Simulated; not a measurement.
# BClF2H3P: reaction (ligand exchange), part 2 of 4

Aim: the minimum-energy path and barrier of the reaction (ligand exchange). The ends are relaxed first, then joined by a nudged elastic band. Meant to form: B1–P5, H8–Cl2; to break: B1–Cl2, H8–P5. The start is a guess near the saddle point, from which both ends are pulled out.

RKS PBE-D4/def2-SVP. Earlier steps stand in the parts before.

### 4 Pulling towards end B

Springs on the bonds that form and break draw the guess towards this end; the thresholds are loose.

Contents of input.yaml:

```yaml
crystal:
  periodic: [false, false, false]
  atoms:
    - { symbol: B, position_ang: [0.0, 0.0, 0.0] }
    - { symbol: Cl, position_ang: [0.0, 0.0, 2.21] }
    - { symbol: F, position_ang: [1.1431, 0.0, -0.66] }
    - { symbol: F, position_ang: [-1.1431, 0.0, -0.66] }
    - { symbol: P, position_ang: [0.0924, -2.0952, 0.6969] }
    - { symbol: H, position_ang: [-0.6759, -2.9172, -0.1694] }
    - { symbol: H, position_ang: [1.442, -2.5368, 0.6936] }
    - { symbol: H, position_ang: [0.0567, -1.2871, 1.8353] }
basis:
  gaussian: { orbitals: def2-SVP }
hamiltonian:
  xc: pbe
  dispersion: d4
relax:
  f_tol: 0.15
  max_steps: 25
  restrain:
    - { distance: [0, 4], at: 1.91, k: 30.0 }
    - { distance: [7, 1], at: 1.37, k: 30.0 }
    - { distance: [0, 1], at: 3.06, k: 30.0 }
    - { distance: [7, 4], at: 2.62, k: 30.0 }
```

Started as:

```console
$ dft run input.yaml --threads 2 --pin off --max-ram 3072MiB --backend cpu --events-out ev --progress --plain --runs-dir out
```

The program printed:

```text
Warning: RAYON_NUM_THREADS=2 ignored (pool sized by the plan → 2); use --threads N
The last accepted step is kept in <dir> (removed where the run ends without a failure and the disk answers)
Engine: dft, aarch64-unknown-linux-gnu
Functional definition: PBE
  parameter kappa = 0.804
  parameter beta = 0.06672455060314922
  exchange = pbe_x(kappa = kappa, mu = beta*pi^2/3)
  correlation = pbe_c(beta = beta)
1026 factors; their error is unknown
mean field evaluation 1: about -27940.2201 eV, gradient 3.8e1 eV
mean field evaluation 2: about -27933.9020 eV, gradient 7.4e1 eV
mean field evaluation 4: about -27942.7526 eV, gradient 2.7e0 eV
mean field evaluation 8: about -27942.7376 eV, gradient 6.8e-2 eV
mean field evaluation 16: about -27942.7376 eV, gradient 5.9e-5 eV
mean field -27942.73757782 eV, -1026.8766657171 hartree, gradient 5.9e-5 eV, S^2 0.000000; 0 other end points of the search recorded, 0 dependent functions left out
the calculation of the forces begins
reference -27942.73760650 eV, -1026.8766667710 hartree; 29, 29 occupied and 64, 64 virtual orbitals, 1026 factors
relax step   1: F+E_penalty+E_count = -27942.93387524 eV  Δ(F+E_penalty+E_count) = +0.000e0 eV  max|allowed force component| = 7.632e0 eV/Å  E_restraint = 34.65315343 eV  max|allowed force component, restraints' pulls added| = 3.674e1 eV/Å  Δτ_max = 0.0000 Å  (26 SCF iters, accepted)
  distance B 0 - P 4 = 2.2100 Å
  distance H 7 - Cl 1 = 1.3417 Å
  distance B 0 - Cl 1 = 2.2100 Å
  distance H 7 - P 4 = 1.3965 Å
these checks for a lower state are left out or cut short: starts, cluster_reference, orbital_swaps, neighbouring_geometries, increment
1026 factors; their error is unknown
mean field -27944.17570919 eV, -1026.9295160702 hartree, gradient 6.1e-5 eV, S^2 0.000000; 0 other end points of the search recorded, 0 dependent functions left out
the calculation of the forces begins
reference -27944.17573912 eV, -1026.9295171699 hartree; 29, 29 occupied and 64, 64 virtual orbitals, 1026 factors
relax step   2: F+E_penalty+E_count = -27944.36472211 eV  Δ(F+E_penalty+E_count) = -1.431e0 eV  max|allowed force component| = 4.947e0 eV/Å  E_restraint = 17.35552571 eV  max|allowed force component, restraints' pulls added| = 2.257e1 eV/Å  Δτ_max = 0.1950 Å  (29 SCF iters, accepted)
  distance B 0 - P 4 = 2.1186 Å
  distance H 7 - Cl 1 = 1.3512 Å
  distance B 0 - Cl 1 = 2.4954 Å
  distance H 7 - P 4 = 1.7287 Å
these checks for a lower state are left out or cut short: starts, cluster_reference, orbital_swaps, neighbouring_geometries, increment
1026 factors; their error is unknown
mean field -27944.58758079 eV, -1026.9446520722 hartree, gradient 6.4e-5 eV, S^2 0.000000; 0 other end points of the search recorded, 0 dependent functions left out
the calculation of the forces begins
reference -27944.58761153 eV, -1026.9446532021 hartree; 29, 29 occupied and 64, 64 virtual orbitals, 1026 factors
relax step   3: F+E_penalty+E_count = -27944.77159743 eV  Δ(F+E_penalty+E_count) = -4.069e-1 eV  max|allowed force component| = 4.327e0 eV/Å  E_restraint = 6.22775178 eV  max|allowed force component, restraints' pulls added| = 1.388e1 eV/Å  Δτ_max = 0.1947 Å  (29 SCF iters, accepted)
  distance B 0 - P 4 = 2.0093 Å
  distance H 7 - Cl 1 = 1.3305 Å
  distance B 0 - Cl 1 = 2.7572 Å
  distance H 7 - P 4 = 2.0613 Å
these checks for a lower state are left out or cut short: starts, cluster_reference, orbital_swaps, neighbouring_geometries, increment
1026 factors; their error is unknown
mean field evaluation 32: about -27945.0684 eV, gradient 3.5e-2 eV
mean field -27945.06844670 eV, -1026.9623235684 hartree, gradient 3.8e-5 eV, S^2 0.000000; 0 other end points of the search recorded, 0 dependent functions left out
the calculation of the forces begins
reference -27945.06847834 eV, -1026.9623247313 hartree; 29, 29 occupied and 64, 64 virtual orbitals, 1026 factors
relax step   4: F+E_penalty+E_count = -27945.24622779 eV  Δ(F+E_penalty+E_count) = -4.746e-1 eV  max|allowed force component| = 2.314e0 eV/Å  E_restraint = 1.02039769 eV  max|allowed force component, restraints' pulls added| = 5.998e0 eV/Å  Δτ_max = 0.1947 Å  (28 SCF iters, accepted)
  distance B 0 - P 4 = 1.9074 Å
  distance H 7 - Cl 1 = 1.3231 Å
  distance B 0 - Cl 1 = 2.9814 Å
  distance H 7 - P 4 = 2.3758 Å
these checks for a lower state are left out or cut short: starts, cluster_reference, orbital_swaps, neighbouring_geometries, increment
1026 factors; their error is unknown
mean field -27945.41533330 eV, -1026.9750714159 hartree, gradient 5.1e-5 eV, S^2 0.000000; 0 other end points of the search recorded, 0 dependent functions left out
the calculation of the forces begins
reference -27945.41536556 eV, -1026.9750726014 hartree; 29, 29 occupied and 64, 64 virtual orbitals, 1026 factors
relax step   5: F+E_penalty+E_count = -27945.59051310 eV  Δ(F+E_penalty+E_count) = -3.443e-1 eV  max|allowed force component| = 1.385e0 eV/Å  E_restraint = 0.02627388 eV  max|allowed force component, restraints' pulls added| = 1.612e0 eV/Å  Δτ_max = 0.1907 Å  (29 SCF iters, accepted)
  distance B 0 - P 4 = 1.8877 Å
  distance H 7 - Cl 1 = 1.3675 Å
  distance B 0 - Cl 1 = 3.0869 Å
  distance H 7 - P 4 = 2.5971 Å
these checks for a lower state are left out or cut short: starts, cluster_reference, orbital_swaps, neighbouring_geometries, increment
1026 factors; their error is unknown
mean field -27945.78184997 eV, -1026.9885406550 hartree, gradient 4.3e-5 eV, S^2 0.000000; 0 other end points of the search recorded, 0 dependent functions left out
the calculation of the forces begins
reference -27945.78188180 eV, -1026.9885418249 hartree; 29, 29 occupied and 64, 64 virtual orbitals, 1026 factors
relax step   6: F+E_penalty+E_count = -27945.95438437 eV  Δ(F+E_penalty+E_count) = -3.639e-1 eV  max|allowed force component| = 1.464e0 eV/Å  E_restraint = 0.01243045 eV  max|allowed force component, restraints' pulls added| = 1.559e0 eV/Å  Δτ_max = 0.2000 Å  (30 SCF iters, accepted)
  distance B 0 - P 4 = 1.8961 Å
  distance H 7 - Cl 1 = 1.3634 Å
  distance B 0 - Cl 1 = 3.0843 Å
  distance H 7 - P 4 = 2.6183 Å
these checks for a lower state are left out or cut short: starts, cluster_reference, orbital_swaps, neighbouring_geometries, increment
1026 factors; their error is unknown
mean field -27946.00069532 eV, -1026.9965830733 hartree, gradient 5.2e-5 eV, S^2 0.000000; 0 other end points of the search recorded, 0 dependent functions left out
the calculation of the forces begins
reference -27946.00072604 eV, -1026.9965842022 hartree; 29, 29 occupied and 64, 64 virtual orbitals, 1026 factors
relax step   7: F+E_penalty+E_count = -27946.17309533 eV  Δ(F+E_penalty+E_count) = -2.187e-1 eV  max|allowed force component| = 1.150e0 eV/Å  E_restraint = 0.00964066 eV  max|allowed force component, restraints' pulls added| = 8.872e-1 eV/Å  Δτ_max = 0.1999 Å  (31 SCF iters, accepted)
  distance B 0 - P 4 = 1.9175 Å
  distance H 7 - Cl 1 = 1.3550 Å
  distance B 0 - Cl 1 = 3.0780 Å
  distance H 7 - P 4 = 2.6262 Å
these checks for a lower state are left out or cut short: starts, cluster_reference, orbital_swaps, neighbouring_geometries, increment
1026 factors; their error is unknown
mean field -27946.09337400 eV, -1026.9999889519 hartree, gradient 5.3e-5 eV, S^2 0.000000; 0 other end points of the search recorded, 0 dependent functions left out
the calculation of the forces begins
reference -27946.09340470 eV, -1026.9999900801 hartree; 29, 29 occupied and 64, 64 virtual orbitals, 1026 factors
relax step   8: F+E_penalty+E_count = -27946.26586875 eV  Δ(F+E_penalty+E_count) = -9.277e-2 eV  max|allowed force component| = 1.048e0 eV/Å  E_restraint = 0.00848293 eV  max|allowed force component, restraints' pulls added| = 7.361e-1 eV/Å  Δτ_max = 0.1724 Å  (30 SCF iters, accepted)
  distance B 0 - P 4 = 1.9220 Å
  distance H 7 - Cl 1 = 1.3502 Å
  distance B 0 - Cl 1 = 3.0651 Å
  distance H 7 - P 4 = 2.6194 Å
these checks for a lower state are left out or cut short: starts, cluster_reference, orbital_swaps, neighbouring_geometries, increment
1026 factors; their error is unknown
mean field evaluation 64: about -27945.9887 eV, gradient 6.7e-5 eV
mean field -27945.98871427 eV, -1026.9961427780 hartree, gradient 6.7e-5 eV, S^2 0.000000; 0 other end points of the search recorded, 0 dependent functions left out
the calculation of the forces begins
reference -27945.98874482 eV, -1026.9961439007 hartree; 29, 29 occupied and 64, 64 virtual orbitals, 1026 factors
relax step   9: F+E_penalty+E_count = -27946.16512767 eV  Δ(F+E_penalty+E_count) = +1.007e-1 eV  max|allowed force component| = 2.517e0 eV/Å  E_restraint = 0.02070057 eV  max|allowed force component, restraints' pulls added| = 2.279e0 eV/Å  Δτ_max = 0.1927 Å  (29 SCF iters, rejected (line search))
  distance B 0 - P 4 = 1.9198 Å
  distance H 7 - Cl 1 = 1.3343 Å
  distance B 0 - Cl 1 = 3.0620 Å
  distance H 7 - P 4 = 2.6173 Å
these checks for a lower state are left out or cut short: starts, cluster_reference, orbital_swaps, neighbouring_geometries, increment
1026 factors; their error is unknown
mean field -27946.16569432 eV, -1027.0026466746 hartree, gradient 1.1e-5 eV, S^2 0.000000; 0 other end points of the search recorded, 0 dependent functions left out
the calculation of the forces begins
reference -27946.16572494 eV, -1027.0026478001 hartree; 29, 29 occupied and 64, 64 virtual orbitals, 1026 factors
relax step  10: F+E_penalty+E_count = -27946.33955932 eV  Δ(F+E_penalty+E_count) = -7.369e-2 eV  max|allowed force component| = 9.361e-1 eV/Å  E_restraint = 0.01270219 eV  max|allowed force component, restraints' pulls added| = 3.850e-1 eV/Å  Δτ_max = 0.0964 Å  (29 SCF iters, accepted)
  distance B 0 - P 4 = 1.9223 Å
  distance H 7 - Cl 1 = 1.3437 Å
  distance B 0 - Cl 1 = 3.0612 Å
  distance H 7 - P 4 = 2.6188 Å
these checks for a lower state are left out or cut short: starts, cluster_reference, orbital_swaps, neighbouring_geometries, increment
1026 factors; their error is unknown
mean field -27946.17848972 eV, -1027.0031168969 hartree, gradient 7.3e-5 eV, S^2 0.000000; 0 other end points of the search recorded, 0 dependent functions left out
the calculation of the forces begins
reference -27946.17852032 eV, -1027.0031180217 hartree; 29, 29 occupied and 64, 64 virtual orbitals, 1026 factors
relax step  11: F+E_penalty+E_count = -27946.35229423 eV  Δ(F+E_penalty+E_count) = -1.273e-2 eV  max|allowed force component| = 8.947e-1 eV/Å  E_restraint = 0.01501125 eV  max|allowed force component, restraints' pulls added| = 1.373e-1 eV/Å  Δτ_max = 0.1000 Å  (24 SCF iters, accepted)
  distance B 0 - P 4 = 1.9240 Å
  distance H 7 - Cl 1 = 1.3419 Å
  distance B 0 - Cl 1 = 3.0640 Å
  distance H 7 - P 4 = 2.6190 Å
1026 factors; their error is unknown
mean field -27946.17848972 eV, -1027.0031168969 hartree, gradient 7.3e-5 eV, S^2 0.000000; 1 other end points of the search recorded, 0 dependent functions left out
the calculation of the forces begins
reference -27946.17852032 eV, -1027.0031180217 hartree; 29, 29 occupied and 64, 64 virtual orbitals, 1026 factors
Total energy: -27946.35232484 eV, -1027.0095052197 hartree
Atom 0 at     0.087814    -0.579172    -0.259746 Å, force    -0.096106     0.240075    -0.266963 eV/Å
Atom 1 at    -0.014316     0.513188     2.601076 Å, force    -0.143900    -0.880198     0.124121 eV/Å
Atom 2 at     1.185512     0.134190    -0.490601 Å, force    -0.027778     0.015058     0.000909 eV/Å
Atom 3 at    -1.086220    -0.064699    -0.630024 Å, force     0.129483    -0.014738     0.049371 eV/Å
Atom 4 at     0.162151    -2.329185     0.536280 Å, force     0.043542    -0.226426     0.147195 eV/Å
Atom 5 at    -0.667553    -2.978348    -0.437853 Å, force     0.026986    -0.016288     0.004643 eV/Å
Atom 6 at     1.429027    -2.714756    -0.019922 Å, force    -0.068326    -0.012190     0.001343 eV/Å
Atom 7 at    -0.181215    -0.817519     2.647191 Å, force     0.136099     0.894707    -0.060618 eV/Å
Dipole moment:     0.018332    -0.425556    -0.041882 e Å
```

Run time: 31 s. Hardware: 2 threads of Arm Neoverse N1, shared host; peak memory 0.15 GiB.

Relaxation path:

```
step  energy from step 1 (eV)  largest force component (eV/Å)
   1                   0.0000                          7.6319
   2                  -1.4308                          4.9465
   3                  -1.8377                          4.3268
   4                  -2.3124                          2.3141
   5                  -2.6566                          1.3854
   6                  -3.0205                          1.4643
   7                  -3.2392                          1.1497
   8                  -3.3320                          1.0482
  9x                  -3.2313                          2.5165
  10                  -3.4057                          0.9361
  11                  -3.4184                          0.8947
```

Step 1 is the start. 1 step was tried and not accepted (9; marked x where the table lists them). Energies and forces in the table leave out the springs, which the log lists apart; the run stops on the force with the springs' pull added.

After: Bond lengths: B1–F3 1.329 Å, B1–F4 1.334 Å, B1–P5 1.924 Å, P5–H6 1.435 Å, P5–H7 1.436 Å, Cl2–H8 1.342 Å. Angles: F3–B1–F4 118.1°, F3–B1–P5 121.9°, F4–B1–P5 120.0°, B1–P5–H6 96.2°, B1–P5–H7 96.8°, H6–P5–H7 97.2°.

Pairs that crossed the distance rule for bonds on the way: moved apart B1–Cl2, P5–H8.

(Part 2 of 4 ends here.)
